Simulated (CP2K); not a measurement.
# C3H6GaN (SMILES C1#[N+][GaH2-][CH2]C1): GFN1-xTB

What is the energy change on altering one bond length of C3H6GaN at GFN1-xTB? 

The calculation is run with CP2K 2026.2.

2 further runs of the same task are left out: 1 that didn't finish, 1 set aside as unsound or not needed.

**1. Starting point**

The species is C3H6GaN (11 atoms), meant as a singlet with charge 0. SMILES: `C1#[N+][GaH2-][CH2]C1`. The shape comes from GFN2-xTB, which is rough for such elements, and wasn't checked as a minimum. This is one conformer, not always the lowest.

Bond lengths: C1–N2 1.159 Å, N2–Ga3 2.232 Å, Ga3–C4 2.092 Å, C1–C5 1.426 Å, C4–C5 1.565 Å, Ga3–H6 1.549 Å, Ga3–H7 1.548 Å, C4–H8 1.096 Å, C4–H9 1.096 Å, C5–H10 1.092 Å, C5–H11 1.092 Å. Some angles: C1–N2–Ga3 83.0°, N2–C1–C5 164.4°, N2–Ga3–C4 89.3°, Ga3–C4–C5 104.6°, C1–C5–C4 98.7°, N2–Ga3–H6 98.2°, N2–Ga3–H7 98.0°, C4–Ga3–H6 119.7°, C4–Ga3–H7 119.8°, Ga3–C4–H8 113.9°.

**2. Energy and gradient at GFN1-xTB**

The input, molecule.xyz:

```xyz
11

C      1.231440    -0.326060    -0.483260
N      1.920220     0.589580    -0.309900
Ga     0.071610     1.469090     0.579880
C     -0.951260    -0.301600     0.140650
C      0.122640    -1.221630    -0.528810
H      0.608850     1.709780     2.012440
H     -0.060840     2.689220    -0.363120
H     -1.788960    -0.170600    -0.553530
H     -1.358060    -0.812630     1.020930
H      0.327350    -2.129950     0.041290
H     -0.123000    -1.495220    -1.556580
```

The input, calc.inp:

```
&GLOBAL
  PROJECT_NAME calc
  RUN_TYPE ENERGY_FORCE
  PRINT_LEVEL MEDIUM
&END GLOBAL

&FORCE_EVAL
  METHOD QUICKSTEP
  &DFT
    &QS
      METHOD XTB
      EPS_DEFAULT 1.0E-10
      &XTB
        GFN_TYPE 1
        CHECK_ATOMIC_CHARGES F
      &END XTB
    &END QS
    ! cluster boundary conditions
    &POISSON
      PERIODIC NONE
      POISSON_SOLVER ANALYTIC
    &END POISSON
    ! self-consistent field
    &SCF
      SCF_GUESS ATOMIC
      EPS_SCF 1.0E-07
      MAX_SCF 150
      ADDED_MOS 4
      &DIAGONALIZATION
        ALGORITHM STANDARD
      &END DIAGONALIZATION
      &MIXING
        METHOD BROYDEN_MIXING
        ALPHA 0.3
        NBUFFER 8
      &END MIXING
      &SMEAR ON
        METHOD FERMI_DIRAC
        ELECTRONIC_TEMPERATURE [K] 300
      &END SMEAR
    &END SCF
    ! extra output
    &PRINT
      &MOMENTS
        PERIODIC F
        REFERENCE COM
        MAX_MOMENT 1
      &END MOMENTS
      &MO ON
        ENERGIES T
        OCCUPATION_NUMBERS T
        NDIGITS 6
        &EACH
          QS_SCF 0
        &END EACH
        ADD_LAST NUMERIC
      &END MO
      &HIRSHFELD OFF
      &END HIRSHFELD
    &END PRINT
  &END DFT
  &SUBSYS
    ! vacuum box
    &CELL
      ABC 13.7 14.8 13.6
      PERIODIC NONE
    &END CELL
    &TOPOLOGY
      COORD_FILE_NAME molecule.xyz
      COORD_FILE_FORMAT XYZ
      &CENTER_COORDINATES
      &END CENTER_COORDINATES
    &END TOPOLOGY
  &END SUBSYS
  ! extra output
  &PRINT
    &FORCES ON
    &END FORCES
  &END PRINT
&END FORCE_EVAL
```

Launch:

```sh
OMP_NUM_THREADS=1 cp2k.psmp -i calc.inp > calc.out 2>&1
```

What it wrote, shortened:

```text
CP2K| version string:                                       CP2K version 2026.2
[...]
 GLOBAL| Method name                                                        CP2K
[...]
 GLOBAL| Run type                                                   ENERGY_FORCE
[...]
                             - Atoms:                                         11
[...]
                             - Spherical basis functions:                     37
[...]
 Number of electrons:                                                         26
[...]
     1 NoMix/Diag. 0.30E+00    0.0     1.19992354       -13.8901223440 -1.39E+01
[...]
    88 Broy./Diag. 0.30E+00    0.0     0.00000004       -14.0385604683  2.57E-08
  *** SCF run converged in    88 steps ***
[...]
  Fermi energy:                                                -0.28493090929504
[...]
 TB_DIPOLE| Moment [Debye]         -0.82490137      -1.98494787      -0.57049766
 TB_DIPOLE| Derivative [a.u.]       0.00000000       0.00000000       0.00000000
[...]
 ENERGY| Total FORCE_EVAL ( QS ) energy [hartree]            -14.038560457793755
 FORCES| Atomic forces [hartree/bohr]
 FORCES|   Atom     x               y               z               |f|
 FORCES|      1  1.27997751E-02  1.89040469E-03 -2.96461229E-03   1.32739142E-02
 FORCES|      2  5.91966727E-03 -1.21885958E-04 -1.67188119E-03   6.15243882E-03
 FORCES|      3 -7.52297855E-03  5.93640990E-03  4.78257211E-03   1.07102364E-02
 FORCES|      4 -1.36339924E-04  1.67335730E-03  9.48030263E-04   1.92807536E-03
 FORCES|      5 -1.03516927E-02 -3.34290712E-03  1.72197761E-03   1.10135270E-02
 FORCES|      6  6.89517277E-04 -1.67456775E-03  6.50553073E-04   1.92427402E-03
 FORCES|      7 -1.04658955E-04 -4.87688138E-04 -1.94432880E-03   2.00728864E-03
 FORCES|      8  1.53818875E-04 -1.72273328E-03 -5.99558468E-04   1.83055744E-03
 FORCES|      9  1.58172848E-04 -1.52323186E-03 -1.00620026E-03   1.83240086E-03
 FORCES|     10 -8.46563742E-04 -2.73048280E-04 -3.00733523E-05   8.90016820E-04
 FORCES|     11 -7.58717489E-04 -3.54109514E-04  1.13521293E-04   8.44945478E-04
 FORCES| Sum     5.88938620E-16 -1.20975278E-15 -3.01340441E-16
 FORCES| Total atomic force                                       1.37882434E-15
[...]
```

Run time: 0.68 s. Hardware: 1 thread of Arm Neoverse N1, shared host; peak memory 0.15 GiB.

**3. The distorted shape at the same level**

The input, molecule.xyz:

```xyz
11

C      1.123979    -0.374204    -0.769807
N      1.812759     0.541436    -0.596447
Ga    -0.035851     1.420946     0.293333
C     -1.058721    -0.349744    -0.145897
C      0.015179    -1.269774    -0.815357
H      0.608850     1.709780     2.012440
H     -0.168301     2.641076    -0.649667
H     -1.896421    -0.218744    -0.840077
H     -1.465521    -0.860774     0.734383
H      0.219889    -2.178094    -0.245257
H     -0.230461    -1.543364    -1.843127
```

The input, job.inp:

```
&GLOBAL
  PROJECT_NAME job
  RUN_TYPE ENERGY_FORCE
  PRINT_LEVEL MEDIUM
&END GLOBAL

&FORCE_EVAL
  METHOD QUICKSTEP
  &DFT
    &QS
      METHOD XTB
      EPS_DEFAULT 1.0E-10
      &XTB
        GFN_TYPE 1
        CHECK_ATOMIC_CHARGES F
      &END XTB
    &END QS
    &POISSON
      PERIODIC NONE
      POISSON_SOLVER ANALYTIC
    &END POISSON
    &SCF
      SCF_GUESS ATOMIC
      EPS_SCF 1.0E-07
      MAX_SCF 150
      ADDED_MOS 4
      &DIAGONALIZATION
        ALGORITHM STANDARD
      &END DIAGONALIZATION
      &MIXING
        METHOD BROYDEN_MIXING
        ALPHA 0.3
        NBUFFER 8
      &END MIXING
      &SMEAR ON
        METHOD FERMI_DIRAC
        ELECTRONIC_TEMPERATURE [K] 300
      &END SMEAR
    &END SCF
    &PRINT
      &MOMENTS
        PERIODIC F
        REFERENCE COM
        MAX_MOMENT 1
      &END MOMENTS
      &MO ON
        ENERGIES T
        OCCUPATION_NUMBERS T
        NDIGITS 6
        &EACH
          QS_SCF 0
        &END EACH
        ADD_LAST NUMERIC
      &END MO
      &HIRSHFELD OFF
      &END HIRSHFELD
    &END PRINT
  &END DFT
  &SUBSYS
    &CELL
      ABC 13.7 14.8 13.9
      PERIODIC NONE
    &END CELL
    &TOPOLOGY
      COORD_FILE_NAME molecule.xyz
      COORD_FILE_FORMAT XYZ
      &CENTER_COORDINATES
      &END CENTER_COORDINATES
    &END TOPOLOGY
  &END SUBSYS
  &PRINT
    &FORCES ON
    &END FORCES
  &END PRINT
&END FORCE_EVAL
```

Launch:

```sh
OMP_NUM_THREADS=1 cp2k.psmp -i job.inp > job.out 2>&1
```

What it wrote, shortened:

```text
CP2K| version string:                                       CP2K version 2026.2
[...]
 GLOBAL| Method name                                                        CP2K
[...]
 GLOBAL| Run type                                                   ENERGY_FORCE
[...]
                             - Atoms:                                         11
[...]
                             - Spherical basis functions:                     37
[...]
 Number of electrons:                                                         26
[...]
     1 NoMix/Diag. 0.30E+00    0.0     1.21130920       -13.8700315193 -1.39E+01
[...]
    38 Broy./Diag. 0.30E+00    0.0     0.00000005       -14.0237760494  8.68E-08
  *** SCF run converged in    38 steps ***
[...]
  Fermi energy:                                                -0.28810249468085
[...]
 TB_DIPOLE| Moment [Debye]         -1.04323520      -2.12979337      -1.13852524
 TB_DIPOLE| Derivative [a.u.]       0.00000000       0.00000000       0.00000000
[...]
 ENERGY| Total FORCE_EVAL ( QS ) energy [hartree]            -14.023776042213775
 FORCES| Atomic forces [hartree/bohr]
 FORCES|   Atom     x               y               z               |f|
 FORCES|      1  1.37804057E-02  1.76298069E-03 -3.28930327E-03   1.42768063E-02
 FORCES|      2  5.48904565E-03 -5.05835503E-04 -1.74156210E-03   5.78087625E-03
 FORCES|      3  4.43269022E-03  9.84003464E-03  3.91075516E-02   4.05693926E-02
 FORCES|      4 -1.57648858E-04 -3.17459863E-04  2.63448359E-03   2.65822077E-03
 FORCES|      5 -9.74435160E-03 -2.34201557E-03  2.13333907E-03   1.02463926E-02
 FORCES|      6 -1.39427528E-02 -7.04892844E-03 -3.80200695E-02   4.11049076E-02
 FORCES|      7  1.29238397E-03  7.39251592E-04  3.37456880E-04   1.52663892E-03
 FORCES|      8  5.74473335E-04 -3.01480395E-04 -2.79506511E-04   7.06423337E-04
 FORCES|      9  1.42203607E-04 -1.48057398E-03 -1.22267922E-03   1.92542609E-03
 FORCES|     10 -9.41084990E-04 -1.58123748E-04  4.58125289E-05   9.55375772E-04
 FORCES|     11 -9.25364246E-04 -1.87849421E-04  2.94476872E-04   9.89092019E-04
 FORCES| Sum    -6.17995238E-17 -3.39680541E-16 -1.33573708E-16
 FORCES| Total atomic force                                       3.70194525E-16
[...]
```

Wall time 0.56 s (1 thread of Arm Neoverse N1, shared host); peak memory 0.15 GiB.

**4. Results**

At GFN1-xTB:

```
                                                          quantity         value
                                         first shape: total energy  -14.03856 Eh
            first shape: dipole moment (from atomic charges alone)        2.22 D
                                          first shape: HOMO energy     -11.35 eV
                                          first shape: LUMO energy      -6.86 eV
                                        first shape: HOMO–LUMO gap       4.49 eV
                                    first shape: dispersion energy  -9.73 kJ/mol
                             first shape: largest force on an atom    0.683 eV/Å
                                     distorted shape: total energy  -14.02378 Eh
        distorted shape: dipole moment (from atomic charges alone)        2.63 D
                                      distorted shape: HOMO energy     -11.40 eV
                                      distorted shape: LUMO energy      -6.94 eV
                                    distorted shape: HOMO–LUMO gap       4.45 eV
                                distorted shape: dispersion energy  -9.76 kJ/mol
                         distorted shape: largest force on an atom    2.114 eV/Å
energy change with the Ga3–H6 bond stretched from 1.549 to 1.859 Å      0.402 eV
```

In words: With the Ga3–H6 bond stretched from 1.549 to 1.859 Å the energy rises by 0.40 eV (9.3 kcal/mol). The first shape isn't relaxed at this level, so the change isn't measured from a minimum. The largest force (first shape) is 0.68 eV/Å: the shape isn't a stationary point for this species at this level. The dipole (first shape) comes from point charges on the atoms alone, without atomic dipoles, so it is partial. The dipole (distorted shape) comes from point charges on the atoms alone, without atomic dipoles, so it is partial.
